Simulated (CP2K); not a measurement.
# InF (SMILES [F][In]) at HF/STO-3G, part 2 of 2

CP2K 2026.2. The steps go on from the part before.

## Step 3: The distorted shape at the same level

Contents of run.inp:

```
&FORCE_EVAL
   METHOD QUICKSTEP
   &DFT
      BASIS_SET_FILE_NAME ./sto_3g.basis
      POTENTIAL_FILE_NAME POTENTIAL
      &QS
         METHOD GAPW
         EPS_DEFAULT 1.0E-10
      &END
      &MGRID
         CUTOFF 280
         REL_CUTOFF 50
         NGRIDS 4
      &END
      &POISSON
         PERIODIC NONE
         POISSON_SOLVER MULTIPOLE
      &END
      &SCF
         SCF_GUESS ATOMIC
         EPS_SCF 1.0E-07
         MAX_SCF 100
         ADDED_MOS 5
         &DIAGONALIZATION
            ALGORITHM STANDARD
         &END
         &MIXING
            METHOD DIRECT_P_MIXING
            ALPHA 0.4
         &END
      &END
      &XC
         &XC_FUNCTIONAL NONE
         &END
         &HF
            FRACTION 1
            &SCREENING
               EPS_SCHWARZ 1.0E-10
            &END
            &MEMORY
               MAX_MEMORY 1050
            &END
         &END
      &END
      &PRINT
         &MOMENTS
            PERIODIC F
            REFERENCE COM
            MAX_MOMENT 1
         &END
         &MO ON
            ENERGIES T
            OCCUPATION_NUMBERS T
            NDIGITS 6
            &EACH
               QS_SCF 0
            &END
            ADD_LAST NUMERIC
         &END
         &LOWDIN ON
         &END
         &HIRSHFELD OFF
         &END
         &MO_MOLDEN ON
            NDIGITS 8
         &END
      &END
   &END
   &SUBSYS
      &CELL
         ABC 7 7 9.6
         PERIODIC NONE
      &END
      &COORD
         F      0.000000     0.000000    -0.582220
         In     0.000000     0.000000     2.009580
      &END
      &TOPOLOGY
         &CENTER_COORDINATES
         &END
      &END
      &KIND F
         BASIS_SET STO-3G
         POTENTIAL ALL
         LEBEDEV_GRID 194
         RADIAL_GRID 100
      &END
      &KIND In
         BASIS_SET STO-3G
         POTENTIAL ALL
         LEBEDEV_GRID 194
         RADIAL_GRID 100
         &POTENTIAL
            10 19 20
            0.50000000 0
         &END
      &END
   &END
&END
&GLOBAL
   PROJECT run
   RUN_TYPE ENERGY
   PRINT_LEVEL MEDIUM
&END
```

Run with:

```console
$ OMP_NUM_THREADS=1 cp2k.psmp -i run.inp -o run.out
```

Output:

```text
CP2K| version string:                                       CP2K version 2026.2
 CP2K| Input file name                                                   run.inp

 GLOBAL| Basis set file name                                      ./sto_3g.basis
 GLOBAL| Potential file name                                           POTENTIAL
 GLOBAL| Coordinate file name                                      __STD_INPUT__
 GLOBAL| Method name                                                        CP2K
 GLOBAL| Project name                                                        run
 GLOBAL| Run type                                                         ENERGY
 GLOBAL| FFT library                                                       FFTW3
 GLOBAL| Diagonalization library                                       ScaLAPACK
 GLOBAL| Global print level                                               MEDIUM
 GLOBAL| Total number of message passing processes                             1
 GLOBAL| Number of threads for this process                                    1
 GLOBAL| CPU model name                          Intel(R) Xeon(R) Platinum 8488C

 CELL| Volume [angstrom^3]:                                           470.400000
 CELL| Vector a [angstrom]:       7.000     0.000     0.000   |a| =     7.000000
 CELL| Vector b [angstrom]:       0.000     7.000     0.000   |b| =     7.000000
 CELL| Vector c [angstrom]:       0.000     0.000     9.600   |c| =     9.600000
 CELL| Angle (b,c), alpha [degree]:                                    90.000000
 CELL| Angle (a,c), beta  [degree]:                                    90.000000
 CELL| Angle (a,b), gamma [degree]:                                    90.000000
 CELL| Numerically orthorhombic:                                             YES
 CELL| Periodicity                                                          NONE

 GENERATE|  Preliminary Number of Bonds generated:                             0
 GENERATE|  Achieved consistency in connectivity generation.

 PW_GRID| Information for grid number                                          1
 PW_GRID| Cutoff [a.u.]                                                     34.5
 PW_GRID| spherical cutoff:                                                   NO
 PW_GRID|   Bounds   1              0      49                Points:          50
 PW_GRID|   Bounds   2              0      49                Points:          50
 PW_GRID|   Bounds   3              0      49                Points:          50
 PW_GRID| Volume element (a.u.^3)  0.2540E-01     Volume (a.u.^3)      3174.4166
 PW_GRID| Grid span                                                    HALFSPACE

 *** WARNING in qs_environment.F:2210 :: More added MOs requested than     ***
 *** available. The full set of unoccupied MOs will be used. Use           ***
 *** 'ADDED_MOS -1' to always use all available MOs and to get rid of this ***
 *** warning.                                                              ***

 DFT| Spin restricted Kohn-Sham (RKS) calculation                            RKS
 DFT| Multiplicity                                                             1
 DFT| Number of spin states                                                    1
 DFT| Charge                                                                   0
 DFT| Self-interaction correction (SIC)                                       NO
 DFT| Cutoffs: density                                              1.000000E-10
 DFT|          gradient                                             1.000000E-10
 DFT|          tau                                                  1.000000E-10
 DFT|          cutoff_smoothing_range                               0.000000E+00
 DFT| XC density smoothing                                                  NONE
 DFT| XC derivatives                                                          PW

 FUNCTIONAL| NO EXCHANGE-CORRELATION FUNCTIONAL USED.

 QS| Method:                                                                GAPW
 QS| Density plane wave grid type                        NON-SPHERICAL FULLSPACE
 QS| Number of grid levels:                                                    4
 QS| Density cutoff [a.u.]:                                                140.0
 QS| Multi grid cutoff [a.u.]: 1) grid level                               140.0
 QS|                           2) grid level                                46.7
 QS|                           3) grid level                                15.6
 QS|                           4) grid level                                 5.2
 QS| Grid level progression factor:                                          3.0
 QS| Relative density cutoff [a.u.]:                                        25.0
 QS| Interaction thresholds: eps_pgf_orb:                                1.0E-05
 QS|                         eps_filter_matrix:                          0.0E+00
 QS|                         eps_core_charge:                            1.0E-12
 QS|                         eps_rho_gspace:                             1.0E-10
 QS|                         eps_rho_rspace:                             1.0E-10
 QS|                         eps_gvg_rspace:                             1.0E-05
 QS|                         eps_ppl:                                    1.0E-02
 QS|                         eps_ppnl:                                   1.0E-07
 QS| GAPW|      One center basis from orbital basis primitives
 QS| GAPW|                   eps_fit:                                    1.0E-04
 QS| GAPW|                   eps_iso:                                    1.0E-12
 QS| GAPW|                   eps_svd:                                    1.0E-08
 QS| GAPW|                   eps_cpc:                                    1.0E-10
[... 156 lines left out ...]
  Step     Update method      Time    Convergence         Total energy    Change
[... 1 line left out ...]
  Decoupling Energy:                                               0.0000809641
[... 2 lines left out ...]
  Decoupling Energy:                                               0.0008664462
[... 1 line left out ...]
  Decoupling Energy:                                               0.0014733875
[... 1 line left out ...]
  Decoupling Energy:                                               0.0015808020
[... 1 line left out ...]
  Decoupling Energy:                                               0.0014222540
[... 1 line left out ...]
  Decoupling Energy:                                               0.0012467004
[... 1 line left out ...]
  Decoupling Energy:                                               0.0011158045
[... 1 line left out ...]
  Decoupling Energy:                                               0.0010259066
[... 1 line left out ...]
  Decoupling Energy:                                               0.0009651428
[... 1 line left out ...]
  Decoupling Energy:                                               0.0008323768
[... 1 line left out ...]
  Decoupling Energy:                                               0.0008148774
[... 1 line left out ...]
  Decoupling Energy:                                               0.0008260486
[... 1 line left out ...]
  Decoupling Energy:                                               0.0008219511
[... 1 line left out ...]
  Decoupling Energy:                                               0.0008248670
[... 1 line left out ...]
  Decoupling Energy:                                               0.0008249153
[... 1 line left out ...]
  Decoupling Energy:                                               0.0008249133
[... 1 line left out ...]
  Decoupling Energy:                                               0.0008249134
[... 1 line left out ...]
  Decoupling Energy:                                               0.0008249133
[... 2 lines left out ...]
  *** SCF run converged in    18 steps ***

  Electronic density on regular grids:        -29.6688818601       28.3311181399
  Core density on regular grids:               58.0000000000        0.0000000000
  Hard and soft densities (Lebedev):          -57.9250097536      -29.5938841990
  Total Rho_soft + Rho1_hard - Rho1_soft      -58.0000074147
  Total charge density (r-space):              -0.0000074147
  Total Rho_soft + Rho0_soft (g-space):        -0.0000077071

  Overlap energy of the core charge distribution:               0.00000000000000
  Self energy of the core charge distribution:              -1459.18257978296128
  Core Hamiltonian energy:                                  -4876.45690775072035
  Hartree energy:                                             203.93623180566945
  Exchange-correlation energy:                                  0.00000000000000
  Hartree-Fock Exchange energy:                              -165.13864012641997

  GAPW| Exc from hard and soft atomic rho1:                     0.00000000000000
  GAPW| local Eh = 1 center integrals:                        516.08179639349532

  Total energy:                                             -5780.76009946093745

 MO| EIGENVALUES AND OCCUPATION NUMBERS
 MO|
 MO|  Index      Eigenvalue [a.u.]        Eigenvalue [eV]             Occupation
 MO|      1            -986.775941          -26851.538920               2.000000
 MO|      2            -145.916070           -3970.578192               2.000000
 MO|      3            -137.926143           -3753.161219               2.000000
[... 28 lines of this table left out ...]
 MO|     32               0.306633               8.343920               0.000000
 MO| Sum:                                                              58.000000
 MO| E(Fermi):           -0.130721 a.u.         -3.557112 eV
 MO| Band gap:            0.338369 a.u.          9.207476 eV

 !-----------------------------------------------------------------------------!
                     Mulliken Population Analysis

 #  Atom  Element  Kind  Atomic population                           Net charge
       1     F        1          9.382392                             -0.382392
       2     In       2         48.617608                              0.382392
 # Total charge                             58.000000                  0.000000

 !-----------------------------------------------------------------------------!

 LOWDIN POPULATION ANALYSIS

 #  Atom  Element  Kind  Atomic population                           Net charge
       1     F        1          9.378583                             -0.378583
       2     In       2         48.621417                              0.378583
 # Total charge                             58.000000                 -0.000000

 ELECTRIC/MAGNETIC MOMENTS
  Reference Point [Bohr]              6.61404147      6.61404147     10.82422410
  Charges
    Electronic=    -58.00000000    Core=    58.00000000    Total=     0.00000000
  Dipoles are based on the traditional operator.
  Dipole moment [Debye]
    X=  0.1453058E-08 Y=  0.1453084E-08 Z=  0.3004618E+01  Total=      3.0046177

 ENERGY| Total FORCE_EVAL ( QS ) energy [hartree]          -5780.760099460937454

 MEMORY| Estimated peak process memory [MiB]                                 397

 -------------------------------------------------------------------------------
 ----                             MULTIGRID INFO                            ----
 -------------------------------------------------------------------------------
 count for grid        1:           6643          cutoff [a.u.]          140.00
 count for grid        2:            523          cutoff [a.u.]           46.67
 count for grid        3:             92          cutoff [a.u.]           15.56
 count for grid        4:              8          cutoff [a.u.]            5.19
 total gridlevel count  :           7266

 -------------------------------------------------------------------------------
 -                                                                             -
 -                                T I M I N G                                  -
 -                                                                             -
 -------------------------------------------------------------------------------
 SUBROUTINE                       CALLS  ASD         SELF TIME        TOTAL TIME
                                MAXIMUM       AVERAGE  MAXIMUM  AVERAGE  MAXIMUM
 CP2K                                 1  1.0    0.010    0.010    4.085    4.085
 qs_energies                          1  2.0    0.000    0.000    3.921    3.921
 scf_env_do_scf                       1  3.0    0.000    0.000    3.826    3.826
 scf_env_do_scf_inner_loop           18  4.0    0.002    0.002    3.826    3.826
 qs_ks_update_qs_env                 18  5.0    0.000    0.000    3.101    3.101
 rebuild_ks_matrix                   18  6.0    0.000    0.000    3.100    3.100
 qs_ks_build_kohn_sham_matrix        18  7.0    0.004    0.004    3.100    3.100
 fft_wrap_pw1pw2                    203  9.3    0.003    0.003    1.359    1.359
 hfx_ks_matrix                       18  8.0    0.001    0.001    1.281    1.281
 integrate_four_center               18  9.0    0.005    0.005    1.279    1.279
 fft_wrap_pw1pw2_140                 92 10.2    0.045    0.045    1.244    1.244
 fft3d_s                            204 11.3    0.779    0.779    0.797    0.797
 qs_rho_update_rho_low               19  5.0    0.000    0.000    0.765    0.765
 calculate_rho_elec                  19  6.0    0.028    0.028    0.760    0.760
 density_rs2pw                       19  7.0    0.001    0.001    0.672    0.672
 -------------------------------------------------------------------------------

 -------------------------------------------------------------------------------
```

It took 5.1 s on 1 thread of Intel Xeon Platinum 8488C (Sapphire Rapids), shared host; peak memory 0.38 GiB.

## Step 4: Summary of results

The summary covers parts 1 to 2.

At HF/STO-3G:

```
                                                          quantity           value
                                         first shape: total energy  -5780.87602 Eh
                                        first shape: dipole moment          0.89 D
                                          first shape: HOMO energy        -4.37 eV
                                          first shape: LUMO energy         6.50 eV
                                        first shape: HOMO–LUMO gap        10.87 eV
                                     distorted shape: total energy  -5780.76010 Eh
                                    distorted shape: dipole moment          3.00 D
                                      distorted shape: HOMO energy        -3.56 eV
                                      distorted shape: LUMO energy         5.65 eV
                                    distorted shape: HOMO–LUMO gap         9.21 eV
energy change with the F1–In2 bond stretched from 1.994 to 2.592 Å        3.154 eV
```

**Reading.** With the F1–In2 bond stretched from 1.994 to 2.592 Å the energy rises by 3.15 eV (304 kJ/mol). The first shape isn't relaxed at this level, so the change isn't measured from a minimum. The minimal basis adds a large error of its own. Relativity is left out (first shape) although the molecule holds a heavy atom. Relativity is left out (distorted shape) although the molecule holds a heavy atom.
